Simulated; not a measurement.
# PaCl2 (CdI2 type): response to moved atoms and strain, part 2 of 2

Aim: move atoms of PaCl2 (CdI2 type) or strain its cell, and read the forces, the stress and the rise in energy. The cell was built by placing the elements on the sites of a structure type; the runs don't test whether it is the stable form.

DFT PBE, scalar-relativistic, plane waves, PAW. The steps go on from the part before.

**4. Strain e1 = +0.02, atoms carried along**

input.yaml reads:

```yaml
crystal:
  lattice:
    - [3.499446107, 0.0, 0.0]
    - [-1.7497230535, 2.9711855175, 0.0]
    - [0.0, 0.0, 11.5347946488]
  atoms:
    - { symbol: Pa, position: [0.0, 0.0, 0.0], spin: 0.05 }
    - { symbol: Cl, position: [0.3333333333, 0.6666666667, 0.1723206046] }
    - { symbol: Cl, position: [0.6666666667, 0.3333333333, 0.8276793954] }
basis:
  ecutwfc: 420
  ecutrho_ratio: 4
kpoints:
  mp_grid: { grid: [12, 12, 4] }
hamiltonian:
  xc: pbe
scf:
  occupations: { method: gaussian, width: 0.05 }
output:
  forces: true
  stress: true
  eigenvalues: true
  populations: true
magnetization:
  spin_polarized: true
```

The run is started by

```
$ dft run input.yaml --threads 2 --pin off --max-ram 3072MiB --backend cpu --events-out ev --progress --plain --runs-dir out
```

The program printed, cut to the lines that bear on the results:

```text
Warning: where an SCF of this run starts from atoms to list the orders of its open shells, Pa (site 0, from 0) starts with 1.24 μB on its 5f shell, in the place of the 0.05 μB that the deck gives it: an open f shell starts with all that it can hold by Hund's first rule. To start from [...]
Warning: RAYON_NUM_THREADS=2 ignored (pool sized by the plan → 2); use --threads N
Pa: projections on atomic orbitals take those of the free atom [Xe 4f14 5d10] 5f2 6s2 6p6 6d1 7s2, of charge +0.00 (hamiltonian.pseudopotentials.projection_atoms); the dataset's partial waves leave at most 6.5e-5 of an orbital's norm unspanned inside its sphere
band count auto-derived: 23 (N_el = 27.0; filled up to band 14; 18 by the electrons, moments and atoms)
[...]
Pseudopotentials: kind: paw
Pseudopotential: Pa, paw, valence charge 13, recommended cutoff 420 eV (normal), Pa.paw
Pseudopotential: Cl, paw, valence charge 7, recommended cutoff 420 eV (normal), Cl.paw
Functional definition: PBE
[...]
Crystal: 3 atoms, lattice volume = 119.933 Å³
Basis set: ecut = 420 eV, 2339 PW (Γ), exchange–correlation on 48×48×160 points (8 copies of the dense FFT grid, shifted against one another)
[...]
WARN: the starting moments were not kept: the SCF closed with an absolute magnetisation of 8.5e-6 μB, where they sum to 0.05 μB in size (1 site). That is at most 0.1 of that sum. Measured as dr2_m measures the in/out step, that magnetisation stands 1.0e-11 eV from none, at or under the [...]
SCF converged after 11 iterations
Magnetization: 0.0000 μB (13.5000 up, 13.5000 down)
Absolute magnetization: 0.0000 μB (∫|ρ↑−ρ↓|, with the PAW one-centre terms)
Spin contamination: 0.0000 ħ² per cell (⟨S²⟩ above its minimum at these occupations)
Per-site moments (μB) at R_I (Å): [(5.150520135597006e-7, 1.1575321294157077), (3.6750850896532684e-7, 1.1575321294157077), (3.6750850894596595e-7, 1.157532129415708)]
Free energy (F): -15811.566066 eV
[...]
E sigma→0 (E₀):  -15811.565542 eV
Entropy (-TS):   -0.001048 eV (-0.349 meV/atom)
Fermi energy:    4.363580 eV
[...]
--- Forces (eV/Å), atoms counted from 1 ---
  atom   1  Pa    -0.00000000     0.00000000     0.00000000
  atom   2  Cl    -0.00000000     0.03277173    -0.09409752
  atom   3  Cl     0.00000000    -0.03277173     0.09409752
[...]
--- Stress (GPa, compression-positive) ---
       -1.650607       0.000000      -0.000000
        0.000000      -0.352568       0.174049
       -0.000000       0.174049      -0.500828
  P = ⅓ Tr σ = -0.8347 GPa (-8.347 kbar)
--- Band table (eV; the first three rows and the last of 328) ---
[... band rows left out ...]
[...]
--- Löwdin populations: 3 sites ---
  site symbol       q [e]    m [muB]
     0     Pa     12.9406    -0.0000
     1     Cl      6.9776     0.0000
     2     Cl      6.9776     0.0000
  spilling = 0.003858 (of n_electrons = 27.000000)
```

It took 35 s on 2 threads of Arm Neoverse V2, shared host; peak memory 0.89 GiB.

In short: volume 39.978 Å³/atom, pressure -0.83 GPa, a metal on this mesh, no moment left.

Forces on the atoms, as numbers:

| atom | x (eV/Å) | y (eV/Å) | z (eV/Å) |
| --- | --- | --- | --- |
| Cl2 | 0.000 | 0.033 | -0.094 |
| Cl3 | 0.000 | -0.033 | 0.094 |

**5. Strain e1 = -0.01, atoms carried along**

input.yaml: that of step 4 with these lines changed.

```diff
@@ -2,4 +2,4 @@
   lattice:
-    - [3.499446107, 0.0, 0.0]
-    - [-1.7497230535, 2.9711855175, 0.0]
+    - [3.3965212215, 0.0, 0.0]
+    - [-1.6982606107, 2.9711855175, 0.0]
     - [0.0, 0.0, 11.5347946488]
```

The run is started by

```
$ dft run input.yaml --threads 2 --pin off --max-ram 3072MiB --backend cpu --events-out ev --progress --plain --runs-dir out
```

The program printed, cut to the lines that bear on the results:

```text
Warning: where an SCF of this run starts from atoms to list the orders of its open shells, Pa (site 0, from 0) starts with 1.24 μB on its 5f shell, in the place of the 0.05 μB that the deck gives it: an open f shell starts with all that it can hold by Hund's first rule. To start from [...]
Warning: RAYON_NUM_THREADS=2 ignored (pool sized by the plan → 2); use --threads N
Pa: projections on atomic orbitals take those of the free atom [Xe 4f14 5d10] 5f2 6s2 6p6 6d1 7s2, of charge +0.00 (hamiltonian.pseudopotentials.projection_atoms); the dataset's partial waves leave at most 6.5e-5 of an orbital's norm unspanned inside its sphere
band count auto-derived: 23 (N_el = 27.0; filled up to band 14; 18 by the electrons, moments and atoms)
[...]
Pseudopotentials: kind: paw
Pseudopotential: Pa, paw, valence charge 13, recommended cutoff 420 eV (normal), Pa.paw
Pseudopotential: Cl, paw, valence charge 7, recommended cutoff 420 eV (normal), Cl.paw
Functional definition: PBE
[...]
Crystal: 3 atoms, lattice volume = 116.406 Å³
Basis set: ecut = 420 eV, 2299 PW (Γ), exchange–correlation on 48×48×160 points (8 copies of the dense FFT grid, shifted against one another)
[...]
WARN: the starting moments were not kept: the SCF closed with an absolute magnetisation of 7.2e-6 μB, where they sum to 0.05 μB in size (1 site). That is at most 0.1 of that sum. Measured as dr2_m measures the in/out step, that magnetisation stands 5.7e-12 eV from none, at or under the [...]
SCF converged after 11 iterations
Magnetization: -0.0000 μB (13.5000 up, 13.5000 down)
Absolute magnetization: 0.0000 μB (∫|ρ↑−ρ↓|, with the PAW one-centre terms)
Spin contamination: 0.0000 ħ² per cell (⟨S²⟩ above its minimum at these occupations)
Per-site moments (μB) at R_I (Å): [(-2.4372715464978786e-6, 1.1532200584647812), (7.519161013936875e-7, 1.1532200584647812), (7.519161013874235e-7, 1.1532200584647812)]
Free energy (F): -15811.575037 eV
[...]
E sigma→0 (E₀):  -15811.574582 eV
Entropy (-TS):   -0.000911 eV (-0.304 meV/atom)
Fermi energy:    4.650942 eV
[...]
--- Forces (eV/Å), atoms counted from 1 ---
  atom   1  Pa     0.00000000     0.00000000     0.00000000
  atom   2  Cl    -0.00000000    -0.01804740     0.04319617
  atom   3  Cl     0.00000000     0.01804740    -0.04319617
[...]
--- Stress (GPa, compression-positive) ---
        0.943012      -0.000000      -0.000000
       -0.000000       0.200263      -0.098731
       -0.000000      -0.098731       0.235216
  P = ⅓ Tr σ = 0.4595 GPa (4.595 kbar)
--- Band table (eV; the first three rows and the last of 328) ---
[... band rows left out ...]
[...]
--- Löwdin populations: 3 sites ---
  site symbol       q [e]    m [muB]
     0     Pa     12.9719    -0.0000
     1     Cl      6.9606     0.0000
     2     Cl      6.9606     0.0000
  spilling = 0.003962 (of n_electrons = 27.000000)
```

It took 33 s on 2 threads of Arm Neoverse V2, shared host; peak memory 0.87 GiB.

This gives: volume 38.802 Å³/atom, pressure 0.46 GPa, metallic, no moment left.

Forces on the atoms, as numbers:

| atom | x (eV/Å) | y (eV/Å) | z (eV/Å) |
| --- | --- | --- | --- |
| Cl2 | 0.000 | -0.018 | 0.043 |
| Cl3 | 0.000 | 0.018 | -0.043 |

**6. The distortions side by side**

The summary covers parts 1 to 2.

| change | change of free energy (meV/atom) | largest force (eV/Å) | largest change of stress (GPa) |
| --- | --- | --- | --- |
| atom 1 (Pa) moved 0.08 Å along x | 5.81 | 0.435 | 0.16 |
| atom 1 (Pa) moved 0.12 Å along z | 42.52 | 2.130 | 0.38 |
| strain e1 = +0.02, atoms carried along | 4.13 | 0.100 | 1.66 |
| strain e1 = -0.01, atoms carried along | 1.14 | 0.047 | 0.94 |

Moving atom 1 by 0.08 Å meets a restoring force of 0.435 eV/Å along the move, a force constant of about 5.4 eV/Å². Moving atom 1 by 0.12 Å meets a restoring force of 2.130 eV/Å along the move, a force constant of about 17.8 eV/Å². The strain e1 = +0.02 changes that stress component by -1.66 GPa (compression positive), a ratio of 83 GPa; that is a secant over a finite strain with the atoms carried along, not the elastic constant. The strain e1 = -0.01 changes that stress component by +0.94 GPa (compression positive), a ratio of 94 GPa; that is a secant over a finite strain with the atoms carried along, not the elastic constant. No change lowers the energy by more than 0.5 meV/atom; other distortions weren't tried. Spin–orbit coupling is left out, though the cell holds Pa; in elements this heavy it can shift levels and gaps by tenths of an eV. A run loses the moments it was seeded with; other starts can end magnetic. No dispersion term is included, so distances between weakly bound layers or units are the least certain numbers.
